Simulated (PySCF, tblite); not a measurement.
# CH6OSSi2, a cluster model of a defect: infrared bands, NMR shifts, core binding energies, K edges and electronic excitations, part 2 of 2

tblite 0.8.0 and PySCF 2.14.0. Atoms count from 0, parts from 1. The steps go on from the part before.

## Step 8: Shielding tensors: wB97X-D/pcSseg-0

What the job is given:

```
{"job": {"kind": "nmr", "xc": "wB97X-D", "basis": "pcSseg-0", "pop": true, "scf": {"guess": "huckel"}}, "charge": 0, "multiplicity": 1}
Si    -2.454027     0.431483     0.167182
S     -0.948286     2.020326    -0.029396
Si     1.119549     1.469548     0.173652
O     -1.707156    -1.035343     0.070595
C     -0.467674    -1.620520    -0.208944
H      1.663120     0.852035    -1.072957
H      1.863480     2.733009     0.445624
H      1.325467     0.527261     1.312653
H      0.116960    -1.751939     0.715228
H      0.120706    -1.013533    -0.916735
H     -0.632145    -2.612340    -0.656894
```

With the program's defaults for keys left out, this is: GIAO wB97X-D/pcSseg-0 NMR shielding, non-relativistic, gas phase.

The log of the run:

```text
final grid: 90248 points
cycle   1  E = -1092.1197684603  dE = -8.722e-01  |g| = 1.672e+00  |ddm| = 3.644e+00
cycle   2  E = -1092.2812744005  dE = -1.615e-01  |g| = 1.438e+00  |ddm| = 2.184e+00
cycle   3  E = -1092.6782900431  dE = -3.970e-01  |g| = 2.449e-01  |ddm| = 1.028e+00
cycle   4  E = -1092.6893854163  dE = -1.110e-02  |g| = 5.891e-02  |ddm| = 2.544e-01
cycle   5  E = -1092.6902960212  dE = -9.106e-04  |g| = 1.030e-02  |ddm| = 8.788e-02
cycle   6  E = -1092.6903427439  dE = -4.672e-05  |g| = 3.665e-03  |ddm| = 2.550e-02
cycle   7  E = -1092.6903503868  dE = -7.643e-06  |g| = 9.201e-04  |ddm| = 1.239e-02
cycle   8  E = -1092.6903511179  dE = -7.312e-07  |g| = 3.092e-04  |ddm| = 3.354e-03
cycle   9  E = -1092.6903511944  dE = -7.650e-08  |g| = 6.751e-05  |ddm| = 1.016e-03
cycle  10  E = -1092.6903512003  dE = -5.841e-09  |g| = 1.677e-05  |ddm| = 2.878e-04
cycle  11  E = -1092.6903512007  dE = -4.020e-10  |g| = 9.296e-06  |ddm| = 7.980e-05
converged SCF energy = -1092.6903512007

GIAO shielding tensors (ppm)
atom      isotropic    diamagn.    paramagn.     s11        s22        s33       span
  0 Si     121.847     873.908    -752.061   -221.692    246.453    340.779    562.471
  1 S      634.983    1059.456    -424.473    118.389    849.255    937.305    818.917
  2 Si     437.968     878.953    -440.984    387.701    418.496    507.707    120.006
  3 O      131.830     405.355    -273.525    -46.470    104.645    337.315    383.785
  4 C      134.006     248.573    -114.567    106.560    113.316    182.141     75.581
  5 H       27.901      29.248      -1.346     23.995     26.205     33.504      9.508
  6 H       27.872      28.795      -0.923     23.312     25.376     34.927     11.615
  7 H       27.941      29.638      -1.698     24.086     26.707     33.028      8.942
  8 H       28.428      29.496      -1.068     25.602     25.978     33.706      8.104
  9 H       28.276      30.420      -2.144     24.099     28.380     32.350      8.251
 10 H       28.085      28.250      -0.165     23.787     26.495     33.972     10.185
```

It took 12 s on 1 thread of Arm Neoverse N1, shared host; peak memory 0.54 GiB.

In short: σ C4 134.0, Si0 121.8, Si2 438.0, S1 635, H6 27.87, H5 27.90 ppm.

## Step 9: Ultraviolet spectrum: PBE/6-31G*

Settings changed since step 8:

```diff
@@ -1,2 +1,2 @@
-{"job": {"kind": "nmr", "xc": "wB97X-D", "basis": "pcSseg-0", "pop": true, "scf": {"guess": "huckel"}}, "charge": 0, "multiplicity": 1}
+{"job": {"kind": "uv", "xc": "PBE", "basis": "6-31G*", "nstates": 6, "ntriplets": 4, "tda": false}, "charge": 0, "multiplicity": 1}
 Si    -2.454027     0.431483     0.167182
```

With the program's defaults for keys left out, this is: TDDFT PBE/6-31G*, vertical, gas phase, core orbitals frozen in the response.

The log of the run:

```text
coarse grid: 10768 points
cycle   1  E = -1093.4504360499  dE =  2.980e-01  |g| = 7.459e-01  |ddm| = 3.112e+00
cycle   2  E = -1092.3094927631  dE =  1.141e+00  |g| = 2.291e+00  |ddm| = 2.520e+00
cycle   3  E = -1093.5288783015  dE = -1.219e+00  |g| = 3.562e-01  |ddm| = 2.198e+00
cycle   4  E = -1093.5626175559  dE = -3.374e-02  |g| = 1.861e-01  |ddm| = 7.764e-01
cycle   5  E = -1093.5753777054  dE = -1.276e-02  |g| = 4.041e-02  |ddm| = 3.296e-01
cycle   6  E = -1093.5758717072  dE = -4.940e-04  |g| = 1.661e-02  |ddm| = 9.113e-02
cycle   7  E = -1093.5759787445  dE = -1.070e-04  |g| = 2.770e-03  |ddm| = 3.138e-02
cycle   8  E = -1093.5759810747  dE = -2.330e-06  |g| = 7.303e-04  |ddm| = 4.507e-03
final grid: 90248 points
cycle   9  E = -1093.4829802003  dE =  1.094e-05  |g| = 1.383e-02  |ddm| = 2.945e-02
cycle  10  E = -1093.4828720801  dE =  1.081e-04  |g| = 2.549e-02  |ddm| = 3.543e-02
cycle  11  E = -1093.4830242953  dE = -1.522e-04  |g| = 3.484e-03  |ddm| = 2.357e-02
cycle  12  E = -1093.4830271028  dE = -2.807e-06  |g| = 5.556e-04  |ddm| = 3.402e-03
cycle  13  E = -1093.4830272101  dE = -1.073e-07  |g| = 1.644e-04  |ddm| = 9.863e-04
cycle  14  E = -1093.4830272186  dE = -8.502e-09  |g| = 2.467e-05  |ddm| = 2.504e-04
cycle  15  E = -1093.4830272188  dE = -2.392e-10  |g| = 7.729e-06  |ddm| = 6.578e-05
converged SCF energy = -1093.4830272188

Static polarisability (au): isotropic 85.213, principal 58.295 84.368 112.975

Singlet excitations
state   eV       nm        f      main configurations
  1   3.9051    317.5   0.01793   H->L 0.86, H-2->L 0.10
  2   4.3157    287.3   0.03255   H-1->L 0.88
  3   4.8816    254.0   0.02969   H-2->L 0.85
  4   5.2990    234.0   0.09807   H->L+1 0.86
  5   5.5798    222.2   0.00334   H-1->L+1 0.58, H-4->L 0.38
  6   5.5908    221.8   0.00563   H-4->L 0.55, H-1->L+1 0.40

Triplet excitations (Tamm-Dancoff, eV): 2.7770 3.6382 4.3129 4.5521
```

Wall time 20 s (1 thread of Arm Neoverse N1, shared host); peak memory 0.54 GiB.

Frontier orbitals and where they lie:

```tsv
orbital	eV	atoms
HOMO−3	-7.81	O3 51 %, Si0 16 %, C4 12 %
HOMO−2	-7.05	S1 36 %, O3 26 %, Si0 17 %
HOMO−1	-6.41	S1 73 %, O3 8 %, Si0 6 %
HOMO	-5.91	Si0 58 %, S1 27 %, O3 6 %
LUMO	-2.53	Si0 75 %, O3 10 %, S1 9 %
LUMO+1	-0.98	Si2 47 %, Si0 28 %, S1 21 %
LUMO+2	0.06	Si0 49 %, Si2 16 %, O3 10 %
```

With each of the 6 states as a Gaussian band of 0.4 eV half-width at 1/e, the curve within the window shown has maxima at 287 nm (ε 1,700), 235 nm (ε 4,600) L/(mol cm). Beyond the last state computed it falls off for lack of states. The curve at chosen wavelengths:

(nm, ε (L/mol/cm)): (210, 651), (217, 1798), (223, 3129), (230, 4347), (236, 4605), (243, 4061), (249, 3288), (256, 2474), (262, 2011), (269, 1752), (276, 1704), (282, 1729), (289, 1741), (295, 1699), (302, 1583), (308, 1442), (315, 1248), (322, 1041), (328, 865), (335, 672), (341, 524), (348, 378), (354, 277), (361, 187), (367, 130), (374, 82)

Ground-state properties from the same run:

```tsv
property	computed
dipole moment (D)	3.00
polarisability (Å³)	12.63
HOMO–LUMO gap (eV)	3.37
−ε(HOMO) (eV)	5.91
```

## Step 10: Nuclear shieldings: BP86/pcSseg-1

Settings changed since step 9:

```diff
@@ -1,2 +1,2 @@
-{"job": {"kind": "uv", "xc": "PBE", "basis": "6-31G*", "nstates": 6, "ntriplets": 4, "tda": false}, "charge": 0, "multiplicity": 1}
+{"job": {"kind": "nmr", "xc": "BP86", "basis": "pcSseg-1", "pop": true, "scf": {"max_cycle": 54}, "iso": false}, "charge": -1, "multiplicity": 1}
 Si    -2.454027     0.431483     0.167182
```

Method: BP86/pcSseg-1.

The log of the run:

```text
RuntimeError: Electron number 65 and spin 0 are not consistent
Note mol.spin = 2S = Nalpha - Nbeta, not 2S+1
```

Hardware: 1 thread of Arm Neoverse N1, shared host.

Diagnosis: Charge and multiplicity don't fit the number of electrons: an even count needs an odd multiplicity, and the reverse. Cure: mend the charge or the multiplicity.

## Step 11: Run by run: NMR shifts

Isotropic shieldings (ppm) of some atoms, chosen among heavy atoms and hydrogens apart, with basis size and wall time:

```tsv
run	C4	H7	H5	Si0	Si2	S1	O3	functions	time
PBE0/pcSseg-1	126.6	26.14	26.15	172.7	409.9	532	141.3	136	29 s
wB97X-D/pcSseg-0	134.0	27.94	27.90	121.8	438.0	635	131.8	69	12 s
```

## Step 12: Results

This closing draws on all 2 parts.

```
                                                     quantity                                                  value
                    strongest single infrared mode (GFN1-xTB)                                               860 cm⁻¹
                                                  point group                                                     C1
                         rotational constants (main isotopes)                                   3.26, 1.78, 1.19 GHz
                       ¹³C shifts against TMS (PBE0/pcSseg-1)                                               57.8 ppm
                        ¹H shifts against TMS (PBE0/pcSseg-1)                 5.13, 5.12, 4.70, 4.47, 4.20, 4.19 ppm
                      ²⁹Si shifts against TMS (PBE0/pcSseg-1)                                       179.3, -57.9 ppm
                       ³³S shifts against CS2 (PBE0/pcSseg-1)                                                -37 ppm
                       ¹⁷O shifts against H2O (PBE0/pcSseg-1)                                              193.2 ppm
                        surface potential, least and greatest                                     -0.96 V and 1.37 V
Si2p binding energies, SCAN/pcX-2 (standing for 1 of 2 atoms)                                          Si0 107.78 eV
                             S2p binding energies, SCAN/pcX-2                                           S1 168.75 eV
                             O1s binding energies, SCAN/pcX-2                                           O3 538.42 eV
                                                     C K edge  first line 286.27 eV, strongest 286.79 eV (f = 0.037)
                                                     O K edge  first line 530.81 eV, strongest 530.81 eV (f = 0.019)
                                  lowest singlet (PBE/6-31G*)                            3.91 eV (317 nm), f = 0.018
                     brightest single state of those computed                            state 4, 5.30 eV, f = 0.098
                                               lowest triplet                                                2.78 eV
                                 range of the shielding of S1                                         532 to 635 ppm
                                                         runs      9, of which 1 failed and 0 ended on unsound input
```

At GFN1-xTB the lowest mode is imaginary (32i cm⁻¹), so the geometry is not a minimum there. Over 26 steps the energy fell by 0.928 eV; of the close pairs, S1–Si2 changed most, 2.053 to 2.150 Å (PBE0/def2-SVP). At PBE0/pcSseg-1: Shielding is most anisotropic at S1 (span 780 ppm, paramagnetic term -528 ppm). By nearest atom (PBE0/pcSseg-1), the HOMO sits on Si0 60 %; S1 26 % and the LUMO on Si0 70 %; O3 12 %. At the C edge the strongest single line lifts a 1s electron of C4 into several orbitals, led by LUMO+1 (weight 0.23), 0.5 eV above the first line. At the O edge the strongest single line lifts a 1s electron of O3 into LUMO (weight 0.93), and it is the first line. Absolute edge energies from this method are off by several eV; spacings are better. The first singlet state (HOMO→LUMO 0.86, HOMO−2→LUMO 0.10) lies at 3.91 eV and is weak; of the 6 states computed, the strongest absorption comes from state 4 at 5.30 eV. The lowest triplet lies 1.13 eV below the lowest singlet (triplets in Tamm-Dancoff, singlets in full TDDFT). In ppm, S1 moves most: its shielding spreads over 103 ppm, from 532 (PBE0/pcSseg-1) to 635 (wB97X-D/pcSseg-0). A capped cluster stands for the solid here, so long-range fields and strain are missing, and bands or shifts of the capping hydrogens have no counterpart in it.
